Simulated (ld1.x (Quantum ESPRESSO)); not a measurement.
# A TM potential for copper, from input to tests

Task: generate the file, and judge it by its errors in other configurations, its logarithmic derivatives, its ghosts and its cutoff.

Program: ld1.x (Quantum ESPRESSO) 7.5. Reference atom: PBE, fully relativistic, spherical and spin-unpolarised. All values are calculated.

2 further runs of the same task are left out: 2 that didn't finish.

### 1 Starting point

The settings as typed:

```
element                 : copper (Cu, Z = 29)
type                    : norm-conserving Troullier–Martins (Kleinman–Bylander form)
frozen core             : [Ar]
valence charge          : 11
reference configuration : 3d10 4s1 4p0
partial waves           : 4s (bound): rc 2.45 bohr; 4p (bound, empty): rc 5.36 bohr; 3d (bound): rc 1.35 bohr
local potential         : all-electron potential smoothed inside 1.55 bohr (lloc = -1)
core correction         : Bessel-smoothed model core inside 0.70 bohr
```

The outer shells as boxes (Hund's rule for the drawing; the calculation is spin-unpolarised):

```
[Ar] core
3d [↑↓][↑↓][↑↓][↑↓][↑↓]
4s [↑ ]
4p [  ][  ][  ]
```

The nodes and maxima of the atom's own shells, from an earlier all-electron run, set the scale for the radii.

All-electron outer shells of the reference configuration (PBE, scalar-relativistic, ld1.x):

| shell | level (eV) | outermost node (bohr) | outermost maximum (bohr) |
| --- | --- | --- | --- |
| 3s | -114.70 | 0.29 | 0.61 |
| 3p | -72.14 | 0.26 | 0.62 |
| 3d | -5.04 | – | 0.60 |
| 4s | -4.61 | 0.89 | 2.27 |
| 4p | -0.70 | 0.97 | 3.65 |

### 2 The generation run

Cu.in

```
 &input
   title='Cu', zed=29., rel=2, dft='PBE', iswitch=3,
   config='[Ar] 3d10 4s1 4p0', rel_dist='average',
   nld=5, rlderiv=5.80, eminld=-2.0, emaxld=5.0, deld=0.02
 /
 &inputp
   pseudotype=2, tm=.true., lloc=-1, rcloc=1.55,
   nlcc=.true., new_core_ps=.true., rcore=0.70,
   file_pseudopw='Cu.UPF', file_wfcaegen='ae.wfc', file_wfcncgen='nc.wfc', file_beta='beta', file_chi='chi'
 /
3
4S  1  0   1.00   0.00  2.45  2.45  0.0
4P  2  1   0.00   0.00  5.36  5.36  0.0
3D  3  2  10.00   0.00  1.35  1.35  0.0
 &test
   configts(1)='3d10 4s1 4p0'
 /
```

Started as:

```console
ld1.x < Cu.in > Cu.out
```

The output, Cu.out (without the banner and most projector matrices):

```text
     Program LD1 v.7.5
     --------------------------- All-electron run ----------------------------

     Cu
     dirac relativistic calculation

     atomic number is 29.00
     dft =PBE   lsd =0 sic =0 latt =0  beta=0.20 tr2=1.0E-14
     Exchange-correlation= PBE
                           (   1   4   3   4   0   0   0)
     mesh =1199 r(mesh) = 100.25372 a.u. xmin = -7.00 dx = 0.01250
     1 Ry =  13.60569312 eV, c = 137.03599908

     n l j   nl                  e(Ry)          e(Ha)          e(eV)
     Spin orbit split results
     1 0 0.5 1S 1( 2.00)      -650.3833      -325.1917     -8848.9156
     2 0 0.5 2S 1( 2.00)       -78.0636       -39.0318     -1062.1091
     2 1 0.5 2P 1( 2.00)       -68.3826       -34.1913      -930.3927
     2 1 1.5 2P 1( 4.00)       -66.8762       -33.4381      -909.8964
     3 0 0.5 3S 1( 2.00)        -8.4283        -4.2141      -114.6725
     3 1 0.5 3P 1( 2.00)        -5.4286        -2.7143       -73.8603
     3 1 1.5 3P 1( 4.00)        -5.2390        -2.6195       -71.2798
     3 2 1.5 3D 1( 4.00)        -0.3824        -0.1912        -5.2022
     3 2 2.5 3D 1( 6.00)        -0.3625        -0.1813        -4.9322
     4 0 0.5 4S 1( 1.00)        -0.3388        -0.1694        -4.6097
     4 1 0.5 4P 1( 0.00)        -0.0530        -0.0265        -0.7210
     4 1 1.5 4P 1( 0.00)        -0.0504        -0.0252        -0.6863
     Averaged results
     1 0     1S 1( 2.00)      -650.3833      -325.1917     -8848.9156
     2 0     2S 1( 2.00)       -78.0636       -39.0318     -1062.1091
     2 1     2P 1( 6.00)       -67.3783       -33.6892      -916.7285
     3 0     3S 1( 2.00)        -8.4283        -4.2141      -114.6725
     3 1     3P 1( 6.00)        -5.3022        -2.6511       -72.1400
     3 2     3D 1(10.00)        -0.3704        -0.1852        -5.0402
     4 0     4S 1( 1.00)        -0.3388        -0.1694        -4.6097
     4 1     4P 1( 0.00)        -0.0513        -0.0256        -0.6979

     final scf error:  5.6E-15 reached in  41 iterations

     Etot =   -3309.806908 Ry,   -1654.903454 Ha,  -45032.217090 eV

     Ekin =    3367.178104 Ry,    1683.589052 Ha,   45812.791976 eV
     Encl =   -7978.191599 Ry,   -3989.095799 Ha, -108548.826567 eV
     Eh   =    1436.386925 Ry,     718.193463 Ha,   19543.039713 eV
     Exc  =    -135.180339 Ry,     -67.590170 Ha,   -1839.222211 eV

     normalization and overlap integrals

     s(1S/1S) =  1.000000  <r> =   0.0521  <r2> =    0.0037  r(max) =   0.0341
     s(2S/2S) =  1.000000  <r> =   0.2350  <r2> =    0.0652  r(max) =   0.1960
     s(2P/2P) =  1.000000  <r> =   0.2041  <r2> =    0.0512  r(max) =   0.1565
     s(2P/2P) =  1.000000  <r> =   0.2074  <r2> =    0.0528  r(max) =   0.1585
     s(3S/3S) =  1.000000  <r> =   0.7118  <r2> =    0.5863  r(max) =   0.6112
     s(3P/3P) =  1.000000  <r> =   0.7421  <r2> =    0.6523  r(max) =   0.6112
     s(3P/3P) =  1.000000  <r> =   0.7530  <r2> =    0.6715  r(max) =   0.6189
     s(3D/3D) =  1.000000  <r> =   1.0397  <r2> =    1.5488  r(max) =   0.6036
     s(3D/3D) =  1.000000  <r> =   1.0528  <r2> =    1.5951  r(max) =   0.6036
     s(4S/4S) =  1.000000  <r> =   2.9363  <r2> =   10.2164  r(max) =   2.2710
     s(4P/4P) =  1.000000  <r> =   5.1181  <r2> =   32.6442  r(max) =   3.6064
     s(4P/4P) =  1.000000  <r> =   5.2119  <r2> =   33.8482  r(max) =   3.6977

     ------------------------ End of All-electron run ------------------------

     --------------------- Generating NC pseudopotential ---------------------

      Generating local potential from pseudized AE potential:
      Matching radius rcloc =   1.5500

      Local pseudo, rcloc= 1.541 Estimated cut-off energy=    10.48 Ry

      Computing core charge for nlcc:

       r > 0.70 : true rho core
      Core charge pseudized with two Bessel functions
      Integrated core pseudo-charge :   9.76

     Fully relativistic calculation: |psi|^2

     Wfc 4S LC norm =  0.99997028 SC norm =  0.00002965 missing  0.00000007

     Wfc 4P LC norm =  0.99999065 SC norm =  0.00000932 missing  0.00000003

     Wfc 4P LC norm =  0.99999101 SC norm =  0.00000838 missing  0.00000061

     Wfc 3D LC norm =  0.99975171 SC norm =  0.00024829 missing  0.00000000

     Wfc 3D LC norm =  0.99975514 SC norm =  0.00024486 missing  0.00000000

      Wfc   4S  rcut= 2.479  Using Troullier-Martins method

      Wfc   4P  rcut= 5.380  Using Troullier-Martins method

      Wfc   4P  rcut= 5.380  Using Troullier-Martins method

      Wfc   3D  rcut= 1.360  Using Troullier-Martins method

      Wfc   3D  rcut= 1.360  Using Troullier-Martins method

     ------------------- End of pseudopotential generation -------------------

     [... the all-electron block is printed once more ...]


     Computing logarithmic derivative in   5.83558
     Computing logarithmic derivative in   5.83558
     Computing the partial wave expansion
     R is outside the sphere for l=    0 j= 0.50
     R is outside the sphere for l=    1 j= 0.50
     R is outside the sphere for l=    1 j= 1.50
     R is outside the sphere for l=    2 j= 1.50
     R is outside the sphere for l=    2 j= 2.50

     ---------------------- Testing the pseudopotential ----------------------

     Cu
     dirac relativistic calculation

     atomic number is 29.00   valence charge is 11.00
     dft =PBE   lsd =0 sic =0 latt =0  beta=0.20 tr2=1.0E-14
     mesh =1199 r(mesh) = 100.25372 xmin = -7.00 dx = 0.01250

     n l  j  nl             e AE (Ry)       e PS (Ry)    De AE-PS (Ry)
     3 2 1.5 3D   1( 4.00)       -0.38235       -0.38234       -0.00001
     3 2 2.5 3D   1( 6.00)       -0.36251       -0.36252        0.00001
     1 0 0.5 4S   1( 1.00)       -0.33881       -0.33881        0.00000
     2 1 0.5 4P   1( 0.00)       -0.05300       -0.05300       -0.00000
     2 1 1.5 4P   1( 0.00)       -0.05044       -0.05044       -0.00000

     eps = 9.9E-15  iter = 10

     Etot =   -3309.806908 Ry,   -1654.903454 Ha,  -45032.217090 eV
     Etotps =  -119.581246 Ry,     -59.790623 Ha,   -1626.985740 eV

     Ekin =     140.675246 Ry,      70.337623 Ha,    1913.984232 eV
     Encl =    -230.814609 Ry,    -115.407304 Ha,   -3140.392732 eV
     Ehrt =      96.774160 Ry,      48.387080 Ha,    1316.679519 eV
     Ecxc =     -43.793224 Ry,     -21.896612 Ha,    -595.837162 eV
     (Ecc =     -21.122144 Ry,     -10.561072 Ha,    -287.381406 eV)
     Epseu=     -82.422820 Ry,     -41.211410 Ha,   -1121.419598 eV

     ---------------------- End of pseudopotential test ----------------------
```

Run time: 1.9 s. Hardware: 1 thread, shared host. (Generation and the later configuration tests together.)

### 3 Configuration tests

Cu.test.in

```
 &input
   title='Cu', zed=29., rel=2, dft='PBE', iswitch=2,
   config='[Ar] 3d10 4s1 4p0', rel_dist='average'
 /
 &test
   file_pseudo='Cu.UPF', nconf=8,
   configts(1)='3d10 4s1 4p0',
   configts(2)='3d10 4s0 4p0',
   configts(3)='3d9 4s0 4p0',
   configts(4)='3d8 4s0 4p0',
   configts(5)='3d10 4s0 4p1',
   configts(6)='3d7 4s0 4p0',
   configts(7)='3d10 4s0.5 4p0',
   configts(8)='3d9 4s2 4p0'
 /
```

Started as:

```console
ld1.x < Cu.test.in > Cu.test.out
```

Cu.test.out, the pseudopotential blocks, each with the warnings that came before it:

```text
     ---------------------- Testing the pseudopotential ----------------------

     Cu
     dirac relativistic calculation

     atomic number is 29.00   valence charge is 11.00
     dft =PBE   lsd =0 sic =0 latt =0  beta=0.20 tr2=1.0E-14
     mesh =1199 r(mesh) = 100.25372 xmin = -7.00 dx = 0.01250

     n l  j  nl             e AE (Ry)       e PS (Ry)    De AE-PS (Ry)
     3 2 1.5 3D   1( 4.00)       -0.38235       -0.38234       -0.00001
     3 2 2.5 3D   1( 6.00)       -0.36251       -0.36252        0.00001
     1 0 0.5 4S   1( 1.00)       -0.33881       -0.33881        0.00000
     2 1 0.5 4P   1( 0.00)       -0.05300       -0.05300       -0.00000
     2 1 1.5 4P   1( 0.00)       -0.05044       -0.05044        0.00000

     eps = 5.1E-16  iter = 11

     Etot =   -3309.806908 Ry,   -1654.903454 Ha,  -45032.217090 eV
     Etotps =  -119.581246 Ry,     -59.790623 Ha,   -1626.985741 eV

     Ekin =     140.675246 Ry,      70.337623 Ha,    1913.984220 eV
     Encl =    -230.814609 Ry,    -115.407304 Ha,   -3140.392734 eV
     Ehrt =      96.774160 Ry,      48.387080 Ha,    1316.679521 eV
     Ecxc =     -43.793224 Ry,     -21.896612 Ha,    -595.837162 eV
     (Ecc =     -21.122144 Ry,     -10.561072 Ha,    -287.381406 eV)
     Epseu=     -82.422819 Ry,     -41.211410 Ha,   -1121.419587 eV

     ---------------------- End of pseudopotential test ----------------------

     ---------------------- Testing the pseudopotential ----------------------

     Cu
     [...]
     n l  j  nl             e AE (Ry)       e PS (Ry)    De AE-PS (Ry)
     3 2 1.5 3D   1( 4.00)       -1.01595       -1.01451       -0.00144
     3 2 2.5 3D   1( 6.00)       -0.99589       -0.99451       -0.00138
     1 0 0.5 4S   1( 0.00)       -0.87403       -0.87638        0.00235
     2 1 0.5 4P   1( 0.00)       -0.48588       -0.48655        0.00067
     2 1 1.5 4P   1( 0.00)       -0.47925       -0.48029        0.00104

     eps = 2.8E-16  iter =  9

     Etot =   -3309.207997 Ry,   -1654.603998 Ha,  -45024.068481 eV
     Etotps =  -118.981472 Ry,     -59.490736 Ha,   -1618.825400 eV
     dEtot_ae =       0.598912 Ry
     dEtot_ps =       0.599774 Ry,   Delta E=      -0.000862 Ry

     [...]
     ---------------------- End of pseudopotential test ----------------------

     ---------------------- Testing the pseudopotential ----------------------

     Cu
     [...]
     n l  j  nl             e AE (Ry)       e PS (Ry)    De AE-PS (Ry)
     3 2 1.5 3D   1( 3.60)       -2.19072       -2.20728        0.01656  !
     3 2 2.5 3D   1( 5.40)       -2.16867       -2.18513        0.01646  !
     1 0 0.5 4S   1( 0.00)       -1.64228       -1.67053        0.02824  !
     2 1 0.5 4P   1( 0.00)       -1.13644       -1.13757        0.00113
     2 1 1.5 4P   1( 0.00)       -1.12402       -1.12764        0.00362

     eps = 3.3E-15  iter = 16

     Etot =   -3307.640043 Ry,   -1653.820021 Ha,  -45002.735383 eV
     Etotps =  -117.408104 Ry,     -58.704052 Ha,   -1597.418634 eV
     dEtot_ae =       2.166865 Ry
     dEtot_ps =       2.173142 Ry,   Delta E=      -0.006277 Ry

     [...]
     ---------------------- End of pseudopotential test ----------------------

     Warning: n=1, l=0 expected 0 nodes, found 1
     Warning: n=2, l=1 expected 0 nodes, found 1
     Warning: n=3, l=2 expected 0 nodes, found 1
     ---------------------- Testing the pseudopotential ----------------------

     Cu
     [...]
     n l  j  nl             e AE (Ry)       e PS (Ry)    De AE-PS (Ry)
     3 2 1.5 3D   1( 3.20)       -3.60917       -3.67130        0.06213  !
     3 2 2.5 3D   1( 4.80)       -3.58500       -3.64683        0.06183  !
     1 0 0.5 4S   1( 0.00)       -2.53746       -2.95234        0.41489  !
     2 1 0.5 4P   1( 0.00)       -1.92780       -1.95572        0.02792  !
     2 1 1.5 4P   1( 0.00)       -1.90908       -1.94638        0.03730  !

     eps = 1.2E-15  iter =  9

     Etot =   -3304.772160 Ry,   -1652.386080 Ha,  -44963.715854 eV
     Etotps =  -114.503274 Ry,     -57.251637 Ha,   -1557.896411 eV
     dEtot_ae =       5.034748 Ry
     dEtot_ps =       5.077972 Ry,   Delta E=      -0.043224 Ry

     [...]
     ---------------------- End of pseudopotential test ----------------------

     ---------------------- Testing the pseudopotential ----------------------

     Cu
     [...]
     n l  j  nl             e AE (Ry)       e PS (Ry)    De AE-PS (Ry)
     3 2 1.5 3D   1( 4.00)       -0.53775       -0.53748       -0.00027
     3 2 2.5 3D   1( 6.00)       -0.51778       -0.51754       -0.00024
     1 0 0.5 4S   1( 0.00)       -0.44608       -0.44702        0.00094
     2 1 0.5 4P   1( 0.33)       -0.12844       -0.12863        0.00019
     2 1 1.5 4P   1( 0.67)       -0.12487       -0.12513        0.00026

     eps = 5.2E-15  iter = 14

     Etot =   -3309.502894 Ry,   -1654.751447 Ha,  -45028.080769 eV
     Etotps =  -119.276885 Ry,     -59.638442 Ha,   -1622.844693 eV
     dEtot_ae =       0.304014 Ry
     dEtot_ps =       0.304361 Ry,   Delta E=      -0.000347 Ry

     [...]
     ---------------------- End of pseudopotential test ----------------------

     ---------------------- Testing the pseudopotential ----------------------

     Cu
     [...]
     n l  j  nl             e AE (Ry)       e PS (Ry)    De AE-PS (Ry)
     3 2 1.5 3D   1( 2.80)       -5.22910       -5.35976        0.13066  !
     3 2 2.5 3D   1( 4.20)       -5.20268       -5.33288        0.13019  !
     1 0 0.5 4S   1( 0.00)       -3.53858       -3.53858        0.00000
     2 1 0.5 4P   1( 0.00)       -2.83630       -2.97552        0.13922  !
     2 1 1.5 4P   1( 0.00)       -2.81094       -2.97786        0.16693  !

     eps = 9.4E-15  iter =  7

     Etot =   -3300.383724 Ry,   -1650.191862 Ha,  -44904.008138 eV
     Etotps =  -110.020106 Ry,     -55.010053 Ha,   -1496.899800 eV
     dEtot_ae =       9.423184 Ry
     dEtot_ps =       9.561140 Ry,   Delta E=      -0.137956 Ry

     [...]
     ---------------------- End of pseudopotential test ----------------------

     ---------------------- Testing the pseudopotential ----------------------

     Cu
     [...]
     n l  j  nl             e AE (Ry)       e PS (Ry)    De AE-PS (Ry)
     3 2 1.5 3D   1( 4.00)       -0.68313       -0.68200       -0.00113
     3 2 2.5 3D   1( 6.00)       -0.66319       -0.66210       -0.00109
     1 0 0.5 4S   1( 0.50)       -0.59514       -0.59586        0.00072
     2 1 0.5 4P   1( 0.00)       -0.25444       -0.25447        0.00003
     2 1 1.5 4P   1( 0.00)       -0.24984       -0.24998        0.00014

     eps = 4.5E-15  iter = 12

     Etot =   -3309.574474 Ry,   -1654.787237 Ha,  -45029.054654 eV
     Etotps =  -119.348660 Ry,     -59.674330 Ha,   -1623.821249 eV
     dEtot_ae =       0.232435 Ry
     dEtot_ps =       0.232586 Ry,   Delta E=      -0.000151 Ry

     [...]
     ---------------------- End of pseudopotential test ----------------------

     ---------------------- Testing the pseudopotential ----------------------

     Cu
     [...]
     n l  j  nl             e AE (Ry)       e PS (Ry)    De AE-PS (Ry)
     3 2 1.5 3D   1( 3.60)       -0.71254       -0.70409       -0.00845  !
     3 2 2.5 3D   1( 5.40)       -0.69095       -0.68247       -0.00848  !
     1 0 0.5 4S   1( 2.00)       -0.42713       -0.42270       -0.00444
     2 1 0.5 4P   1( 0.00)       -0.08885       -0.08492       -0.00393
     2 1 1.5 4P   1( 0.00)       -0.08478       -0.08109       -0.00369

     eps = 5.2E-15  iter = 15

     Etot =   -3309.662052 Ry,   -1654.831026 Ha,  -45030.246223 eV
     Etotps =  -119.435411 Ry,     -59.717706 Ha,   -1625.001555 eV
     dEtot_ae =       0.144856 Ry
     dEtot_ps =       0.145835 Ry,   Delta E=      -0.000979 Ry

     [...]
     ---------------------- End of pseudopotential test ----------------------
```

Energies count from the reference configuration 3d10 4s1 4p0; the error is all-electron less pseudo. A star marks tests that logged a warning.

| valence configuration | charge | ΔE all-electron (eV) | error AE − PS (meV) |
| --- | --- | --- | --- |
| 3d10 4s0 4p0 | +1 | 8.149 | -12 |
| 3d9 4s0 4p0 | +2 | 29.482 | -85 |
| 3d8 4s0 4p0 * | +3 | 68.501 | -588 |
| 3d10 4s0 4p1 | 0 | 4.136 | -4.7 |
| 3d7 4s0 4p0 | +4 | 128.209 | -1877 |
| 3d10 4s0.5 4p0 | +0.5 | 3.162 | -2.1 |
| 3d9 4s2 4p0 | 0 | 1.971 | -13 |

### 4 Logarithmic derivatives

Taken from the files of the generation run. The phase is arctan(r·u′/u) with u = r·R, unwrapped, with energies in Ry. A pole is an energy at which the radial function vanishes at the test radius. The pseudo phase is shifted by a multiple of π to meet the all-electron one at the reference energy. Levels narrower than the energy grid can be missing from the poles. The last column is the largest difference on the grid between −1 and +1 Ry.

```tsv
channel	radius (bohr)	reference (Ry)	poles AE	poles PS	window around the reference with phases within 0.05 rad (Ry)	largest difference near zero (rad)
s	5.84	-0.34	-0.30, 0.84, 2.70	-0.30, 0.60, 0.96, 2.82	below 0.1	3.087
p1/2	5.84	-0.05	0.09, 1.23, 3.14	0.09, 1.23, 2.80, 4.27	below 1.8	0.018
p3/2	5.84	-0.05	0.10, 1.24, 3.16	0.10, 1.23, 2.74, 4.24	below 1.8	0.005
d3/2	5.84	-0.38	0.66, 2.03, 4.04	0.67, 2.05, 4.12	below 1.2	0.003
d5/2	5.84	-0.36	0.67, 2.03, 4.04	0.67, 2.05, 4.12	below 1.2	0.003
```

Phases (rad) along the scan:

```tsv
E (Ry)	s AE	s PS	p3/2 AE	p3/2 PS
-2.00	1.445	1.445	1.448	1.448
-1.52	1.425	1.425	1.429	1.429
-1.04	1.389	1.389	1.397	1.397
-0.56	1.280	1.280	1.323	1.323
-0.08	-1.902	-1.904	-0.088	-0.088
0.40	-4.310	-4.381	-2.001	-2.000
0.88	-4.726	-7.813	-4.537	-4.537
1.36	-4.936	-8.009	-4.747	-4.751
1.84	-7.445	-10.150	-4.961	-5.038
2.32	-7.787	-10.901	-7.547	-7.700
2.80	-7.868	-10.993	-7.797	-7.868
3.28	-7.946	-11.060	-7.869	-8.188
3.76	-8.294	-11.224	-7.942	-10.903
4.24	-10.800	-13.781	-8.268	-10.995
4.72	-10.939	-14.057	-10.803	-11.059
```

### 5 Cutoff and ghost test in a Bessel basis

This step uses the generator's waves and projectors in a separate script. Basis: spherical Bessel functions vanishing at 20 bohr, q² up to the cutoff; potential fixed at the reference.

All-electron valence levels (Ry): 4s -0.3388, 4p1/2 -0.0530, 4p3/2 -0.0504, 3d3/2 -0.3824, 3d5/2 -0.3625. The lowest levels of each channel (Ry) by cutoff; the last column sums, over occupied levels, occupation times the distance from the level at 400 Ry. A positive value at high cutoff is not a bound level.

```tsv
cutoff (Ry)	s #1	p1/2 #1	p3/2 #1	d3/2 #1	d5/2 #1	f #1	Σ f·Δε (mRy)
8	-0.3366	-0.0529	-0.0503	0.0629	0.0629	0.1121	4335.4
21	-0.3386	-0.0529	-0.0503	0.0628	0.0628	0.1121	4332.2
50	-0.3388	-0.0529	-0.0503	0.0622	0.0622	0.1121	4326.1
90	-0.3388	-0.0529	-0.0503	-0.2862	-0.2699	0.1121	940.6
140	-0.3388	-0.0529	-0.0503	-0.3816	-0.3618	0.1121	7.3
180	-0.3388	-0.0529	-0.0503	-0.3820	-0.3622	0.1121	3.5
260	-0.3388	-0.0529	-0.0503	-0.3823	-0.3625	0.1121	0.5
350	-0.3388	-0.0529	-0.0503	-0.3824	-0.3625	0.1121	0.0
400	-0.3388	-0.0529	-0.0503	-0.3824	-0.3625	0.1121	0.0
```

The sum stays within 10 mRy from 140 Ry and within 1 mRy from 260 Ry. The sum leaves out empty levels, which can need more. Ghost test: no level below the all-electron spectrum of its channel (s, p1/2, p3/2, d3/2, d5/2, f tested).

### 6 Summary of results

```
                                                quantity                       value
               cutoffs for 10 and 1 mRy, occupied levels           140 Ry and 260 Ry
                                            bound ghosts                  none found
                            largest test error (AE − PS)  -1877 meV, for 3d7 4s0 4p0
largest phase difference near zero energy, channels read                   3.087 rad
```

**Reading.** The worst unpolarised test, 3d7 4s0 4p0, is off by 1877 meV on 128.2 eV; by total energies transferability rates as poor. That test lies far up in energy; among those under 40 eV, nearer to bonding, the largest error is 85 meV. The potential is very hard: the looser tolerance needs 140 Ry. The slowest occupied level is 3d: taken alone it needs 140 Ry to come within 1 mRy, against 10 Ry for 4s. The Bessel-basis test finds no level below the valence levels. Of the channels read, s scatters worst near zero energy, by up to 3.09 rad. A step near π is an extra or missing state, not a misfit of shape. All of this concerns the isolated atom, not yet a solid.
